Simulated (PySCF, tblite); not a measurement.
# C4H8GeSSe: geometry, infrared bands and NMR shifts

What infrared bands and NMR shifts should C4H8GeSSe (`C=CCC(=S)[Se][GeH3]`) show?

Programs: tblite 0.8.0 and PySCF 2.14.0, with density-fitted response routines of our own. Each step states its level of theory. These are calculated values for one molecule in the gas phase, unless marked as measured. Atoms are numbered from 0 throughout.

## 1. Starting geometry

15 atoms, charge 0, multiplicity 1; geometry from: force field or distance geometry start.

Bonds of the start (Å): C0–C1 1.31, C1–C2 1.51, C2–C3 1.49, C3–S4 1.46, C3–Se5 1.91, Se5–Ge6 2.37, C0–H7 1.09, C0–H8 1.06, C1–H9 1.11, C2–H10 1.11, C2–H11 1.11, Ge6–H12 1.55, Ge6–H13 1.56, Ge6–H14 1.55.

## 2. Optimising the geometry with GFN2-xTB

Job settings and geometry (Å):

```
{"job": {"kind": "relax", "xc": "GFN2-xTB", "basis": "xTB"}, "charge": 0, "multiplicity": 1}
C     -2.699400     0.516300    -0.688100
C     -2.104200    -0.615900    -0.385400
C     -0.762400    -0.998300    -0.969400
C      0.246600    -1.157500     0.116700
S      0.855200    -2.475900     0.230300
Se     0.694500     0.270000     1.309300
Ge     3.053100     0.532300     1.224800
H     -3.662000     0.812000    -0.261700
H     -2.222500     1.168400    -1.378700
H     -2.606600    -1.288400     0.344100
H     -0.919400    -1.954500    -1.516200
H     -0.452000    -0.180100    -1.648000
H      3.310600     1.668600     0.202400
H      3.765600    -0.781000     0.762100
H      3.498200     0.986300     2.635800
```

The run is started by

```console
$ OMP_NUM_THREADS=1 python probes_run.py task.json out
```

One launch serves the whole session: the jobs run in the order shown.

Output:

```text
step      E/eV     max force
  0    -568.88631   11.433
  1    -569.44825    4.809
  2    -569.70920    2.772
  3    -569.81662    2.111
  4    -569.86822    0.801
  5    -569.90084    0.439
  6    -569.94117    0.482
  7    -569.95393    0.374
  8    -569.97076    0.372
  9    -569.97993    0.308
 10    -569.98752    0.260
 11    -569.99474    0.254
 12    -570.00258    0.288
 13    -570.00927    0.238
 14    -570.01494    0.200
 15    -570.02017    0.239
 16    -570.02518    0.250
 17    -570.02988    0.211
 18    -570.03400    0.162
 19    -570.03776    0.175
 20    -570.04190    0.214
 21    -570.04714    0.217
 22    -570.05353    0.194
 23    -570.05991    0.183
 24    -570.06463    0.176
 25    -570.06750    0.131
 26    -570.06911    0.082
 27    -570.07032    0.078
 28    -570.07184    0.106
 29    -570.07365    0.139
 30    -570.07544    0.132
 31    -570.07693    0.101
 32    -570.07827    0.093
 33    -570.07973    0.104
 34    -570.08139    0.111
 35    -570.08316    0.112
 36    -570.08514    0.115
 37    -570.08763    0.129
 38    -570.09065    0.156
 39    -570.09373    0.148
 40    -570.09656    0.131
 41    -570.09938    0.134
 42    -570.10290    0.171
 43    -570.10801    0.249
 44    -570.11430    0.246
 45    -570.12006    0.185
 46    -570.12508    0.201
 47    -570.13031    0.158
 48    -570.13227    0.339
 49    -570.13928    0.237
 50    -570.14339    0.145
 51    -570.14981    0.136
 52    -570.15228    0.134
 53    -570.15532    0.129
 54    -570.15713    0.098
 55    -570.15821    0.087
 56    -570.15903    0.084
 57    -570.16011    0.082
 58    -570.16196    0.079
 59    -570.16374    0.115
 60    -570.16533    0.118
 61    -570.16708    0.128
 62    -570.16901    0.138
 63    -570.17190    0.165
 64    -570.17459    0.197
 65    -570.17828    0.141
 66    -570.18088    0.115
 67    -570.18322    0.125
 68    -570.18602    0.195
 69    -570.19253    0.276
 70    -570.20062    0.277
 71    -570.21030    0.252
 72    -570.21528    0.229
 73    -570.21529    0.630
 74    -570.22783    0.223
 75    -570.23347    0.202
 76    -570.25070    0.551
 77    -570.25864    0.174
 78    -570.26377    0.190
 79    -570.26842    0.140
 80    -570.27254    0.156
 81    -570.27730    0.148
 82    -570.28481    0.145
 83    -570.28714    0.108
 84    -570.28819    0.081
 85    -570.28882    0.081
 86    -570.28973    0.081
 87    -570.29062    0.085
 88    -570.29143    0.055
 89    -570.29190    0.041
 90    -570.29218    0.043
 91    -570.29241    0.045
 92    -570.29271    0.041
 93    -570.29305    0.040
 94    -570.29339    0.037
 95    -570.29369    0.039
 96    -570.29398    0.049
 97    -570.29429    0.067
 98    -570.29464    0.062
 99    -570.29502    0.054
100    -570.29543    0.047
101    -570.29588    0.052
102    -570.29640    0.083
103    -570.29695    0.083
104    -570.29748    0.079
105    -570.29796    0.054
106    -570.29837    0.045
107    -570.29866    0.045
108    -570.29888    0.039
109    -570.29907    0.042
110    -570.29930    0.040
111    -570.29962    0.052
112    -570.30001    0.066
113    -570.30036    0.058
114    -570.30060    0.033
115    -570.30076    0.027
116    -570.30088    0.022
117    -570.30097    0.019
118    -570.30102    0.013
119    -570.30106    0.014
120    -570.30110    0.015
121    -570.30113    0.013
122    -570.30117    0.009
```

Relaxation path: (not every step is listed)

```csv
step,energy from step 0 (eV),largest force (eV/Å)
0,0.0000,11.4326
1,-0.5619,4.8090
2,-0.8229,2.7724
3,-0.9303,2.1113
4,-0.9819,0.8009
5,-1.0145,0.4387
6,-1.0549,0.4824
7,-1.0676,0.3735
8,-1.0845,0.3716
18,-1.1477,0.1616
28,-1.1855,0.1062
38,-1.2043,0.1565
48,-1.2460,0.3387
58,-1.2757,0.0793
68,-1.2997,0.1947
78,-1.3775,0.1903
88,-1.4051,0.0547
98,-1.4083,0.0618
108,-1.4126,0.0389
117,-1.4147,0.0190
118,-1.4147,0.0130
119,-1.4148,0.0139
120,-1.4148,0.0146
121,-1.4148,0.0135
122,-1.4149,0.0095
```

Close pairs (by a distance rule), those that changed most:

```csv
bond,before (Å),after (Å),change (Å)
C3–S4,1.457,1.630,+0.174
Ge6–H13,1.564,1.494,-0.070
Ge6–H14,1.548,1.495,-0.053
Ge6–H12,1.550,1.505,-0.045
C1–H9,1.112,1.081,-0.031
Se5–Ge6,2.375,2.344,-0.031
C2–H10,1.113,1.091,-0.021
C3–Se5,1.913,1.894,-0.019
```

The next job starts from the end point, and lists it.

## 3. Vibrational analysis with GFN2-xTB

Job settings and geometry (Å):

```
{"job": {"kind": "ir", "xc": "GFN2-xTB", "basis": "xTB"}, "charge": 0, "multiplicity": 1}
C     -2.600407     0.540968    -0.425672
C     -1.998801    -0.617140    -0.233819
C     -0.845455    -1.102651    -1.070222
C      0.401435    -0.884132    -0.272719
S      0.974166    -1.998991     0.769590
Se     1.212157     0.814718    -0.482721
Ge     2.882862     0.432965     1.116437
H     -3.410155     0.869807     0.202528
H     -2.312328     1.202617    -1.226814
H     -2.280671    -1.268220     0.581810
H     -0.961222    -2.167373    -1.280421
H     -0.797632    -0.534705    -2.003408
H      3.691639     1.702002     1.133246
H      3.759233    -0.704791     0.702912
H      2.280764     0.217260     2.467362
```

Output:

```text
mode    cm-1     km/mol
  1      30.0      0.10
  2      34.9      0.84
  3      58.7      0.62
  4     104.5      5.75
  5     170.3      0.99
  6     230.4      3.02
  7     244.6      0.43
  8     254.8      5.66
  9     289.0      7.40
 10     408.0      1.89
 11     456.9     21.47
 12     466.5     25.51
 13     487.7     41.26
 14     491.9      9.58
 15     660.8     33.34
 16     708.7    547.87
 17     804.2     82.94
 18     836.4    112.85
 19     850.6     76.34
 20     895.2     19.02
 21     934.5     21.49
 22     969.6     46.36
 23    1016.5     15.57
 24    1092.6     59.10
 25    1167.6     11.12
 26    1203.5     95.91
 27    1240.5     10.34
 28    1279.1      7.07
 29    1400.7      1.60
 30    1436.6      6.25
 31    1705.3     10.11
 32    1936.5    126.97
 33    2027.5    338.50
 34    2057.6    332.11
 35    2953.4     12.38
 36    2980.8      9.20
 37    3072.9     12.04
 38    3096.3     13.18
 39    3130.7     31.29
```

Which atoms move in the most intense modes:

```csv
cm⁻¹,km/mol,atoms
709,547.9,"H12 35 %, H13 31 %, H14 31 %"
804,82.9,"H13 42 %, H14 42 %, H12 14 %"
836,112.8,"H12 53 %, H14 23 %, H13 23 %"
851,76.3,"C2 23 %, C3 21 %, H11 20 %, S4 16 %"
1204,95.9,"C3 45 %, H11 20 %, H10 16 %"
1936,127.0,"H12 64 %, H14 18 %, H13 18 %"
2028,338.5,"H12 35 %, H14 32 %, H13 31 %"
2058,332.1,"H13 50 %, H14 48 %"
```

## 4. NMR shieldings: PBE0/pcSseg-1

The job, as its differences from that of step 3:

```diff
@@ -1,2 +1,2 @@
-{"job": {"kind": "ir", "xc": "GFN2-xTB", "basis": "xTB"}, "charge": 0, "multiplicity": 1}
+{"job": {"kind": "nmr", "xc": "PBE0", "basis": "pcSseg-1"}, "charge": 0, "multiplicity": 1}
 C     -2.600407     0.540968    -0.425672
```

With the program's defaults for keys left out, this is: GIAO PBE0/pcSseg-1 NMR shielding, non-relativistic, gas phase.

Output:

```text
coarse grid: 61560 points
cycle   1  E = -5032.4814837507  dE = -8.387e-01  |g| = 1.124e+00  |ddm| = 3.979e+00
cycle   2  E = -5032.3947028336  dE =  8.678e-02  |g| = 1.117e+00  |ddm| = 1.379e+00
cycle   3  E = -5032.5321936589  dE = -1.375e-01  |g| = 3.689e-01  |ddm| = 1.289e+00
cycle   4  E = -5032.5665862860  dE = -3.439e-02  |g| = 1.410e-01  |ddm| = 5.724e-01
cycle   5  E = -5032.5710751186  dE = -4.489e-03  |g| = 1.974e-02  |ddm| = 1.423e-01
cycle   6  E = -5032.5711488972  dE = -7.378e-05  |g| = 9.759e-03  |ddm| = 4.001e-02
cycle   7  E = -5032.5711781855  dE = -2.929e-05  |g| = 2.654e-03  |ddm| = 1.481e-02
cycle   8  E = -5032.5711794284  dE = -1.243e-06  |g| = 4.557e-04  |ddm| = 2.763e-03
final grid: 125672 points
cycle   9  E = -5032.5712577208  dE = -1.817e-08  |g| = 6.514e-04  |ddm| = 2.509e-03
cycle  10  E = -5032.5712575435  dE =  1.773e-07  |g| = 1.053e-03  |ddm| = 1.664e-03
cycle  11  E = -5032.5712578301  dE = -2.866e-07  |g| = 1.504e-04  |ddm| = 1.067e-03
cycle  12  E = -5032.5712578360  dE = -5.971e-09  |g| = 3.130e-05  |ddm| = 1.653e-04
cycle  13  E = -5032.5712578363  dE = -2.256e-10  |g| = 6.479e-06  |ddm| = 3.755e-05
converged SCF energy = -5032.5712578363

GIAO shielding tensors (ppm)
atom      isotropic    diamagn.    paramagn.     s11        s22        s33       span
  0 C       59.165     253.621    -194.456    -51.500     71.815    157.182    208.682
  1 C       40.680     256.886    -216.207    -79.167     52.379    148.827    227.994
  2 C      121.182     248.666    -127.483     95.072    118.534    149.940     54.868
  3 C      -87.020     261.154    -348.175   -237.927   -141.480    118.347    356.274
  4 S     -389.321    1058.791   -1448.112  -1360.478   -282.084    474.597   1835.075
  5 Se    1147.486    3000.775   -1853.289    160.239    996.361   2285.856   2125.617
  6 Ge    1540.002    2754.692   -1214.690   1401.718   1583.844   1634.444    232.726
  7 H       26.129      28.749      -2.620     23.504     25.426     29.458      5.955
  8 H       25.965      31.314      -5.350     21.986     25.867     30.041      8.054
  9 H       25.423      31.084      -5.661     22.014     25.958     28.297      6.282
 10 H       27.597      30.208      -2.612     24.830     26.892     31.068      6.238
 11 H       27.559      31.583      -4.024     24.793     26.872     31.013      6.220
 12 H       27.261      28.206      -0.945     20.421     21.537     39.824     19.403
 13 H       27.228      28.934      -1.706     20.254     22.084     39.346     19.093
 14 H       27.355      28.753      -1.398     20.320     22.467     39.276     18.956
```

Wall time 70 s (1 thread of Arm Neoverse V1, shared host); peak memory 1.1 GiB.

Shifts follow as δ = σ(reference) − σ, with reference shieldings (ppm) from runs at the same level and on the same kind of geometry: 1H TMS 31.72, 13C TMS 186.9, 77Se Me2Se 1758, 33S CS2 504, 73Ge GeMe4 1331. The references are single molecules in the gas phase. Atoms listed in one row are averaged.

```csv
atoms,environment,σ (ppm),δ (ppm)
C3,thiocarbonyl carbon,-87.0,273.9
C1,alkene CH,40.7,146.2
C0,terminal =CH2 carbon,59.2,127.8
C2,allylic sp3 CH2,121.2,65.7
H9,hydrogen on an alkene CH,25.42,6.29
H8,hydrogen on a terminal =CH2 carbon,25.96,5.75
H7,hydrogen on a terminal =CH2 carbon,26.13,5.59
"H12, H13, H14",hydrogen on a germanium bonded to Se,27.28,4.44
"H10, H11",hydrogen on an allylic sp3 CH2,27.58,4.14
S4,thione sulfur,-389,893
Se5,"selenium bonded to C, Ge",1147,611
Ge6,"germanium bonded to Se, 3 H",1540,-209
```

The run also stored atomic charges by several schemes (e):

```csv
atoms,Mulliken,IAO,Hirshfeld,ESP fit
C0,-0.13,-0.31,-0.10,-0.52
C1,-0.23,-0.12,-0.04,0.03
C2,-0.08,-0.27,-0.08,-0.32
C3,-0.36,-0.18,0.01,-0.01
S4,-0.03,-0.09,-0.10,-0.15
Se5,-0.12,0.03,0.01,-0.08
Ge6,0.22,0.39,0.25,0.22
```

Mayer bond orders: C0–C1 1.97, C1–C2 1.02, C2–C3 0.96, C3–S4 1.75, C3–Se5 1.07, Se5–Ge6 0.86.

## 5. Results

| quantity | value |
| --- | --- |
| strongest single infrared mode (GFN2-xTB) | 709 cm⁻¹, 548 km/mol |
| zero-point energy (GFN2-xTB) | 61.7 kcal/mol |
| 13C shifts against TMS (PBE0/pcSseg-1) | 273.9, 146.2, 127.8, 65.7 ppm |
| 1H shifts against TMS (PBE0/pcSseg-1, means over atoms taken as alike) | 6.29, 5.75, 5.59, 4.44, 4.14 ppm |
| 33S shifts against CS2 (PBE0/pcSseg-1) | 893 ppm |
| 77Se shifts against Me2Se (PBE0/pcSseg-1) | 611 ppm |
| 73Ge shifts against GeMe4 (PBE0/pcSseg-1) | -209 ppm |

What this shows: Relaxing lowered the energy by 1.415 eV in 122 steps; the close pair that moved most is C3–S4, from 1.457 to 1.630 Å. No mode is imaginary among the 39: a minimum at this level. The strongest single mode, at 709 cm⁻¹, has its largest shares on H12, H13 and H14 (the list is cut at 3 atoms). GFN2-xTB is a fitted tight-binding method: band positions and strengths are rough. Its intensities can rank the bands wrongly. The most deshielded carbon is C3 (thiocarbonyl carbon), at 273.9 ppm: the small n→π* gap of C=S deshields it strongly. The most deshielded hydrogen is H9 (hydrogen on an alkene CH), at 6.29 ppm: attached to an sp2 carbon and in the plane of the double bond. At PBE0/pcSseg-1: The widest tensor belongs to Se5: span 2126 ppm, with a paramagnetic part of -1853 ppm. Spin-orbit coupling is left out, which matters for shieldings and couplings at and beside the heavy atoms.
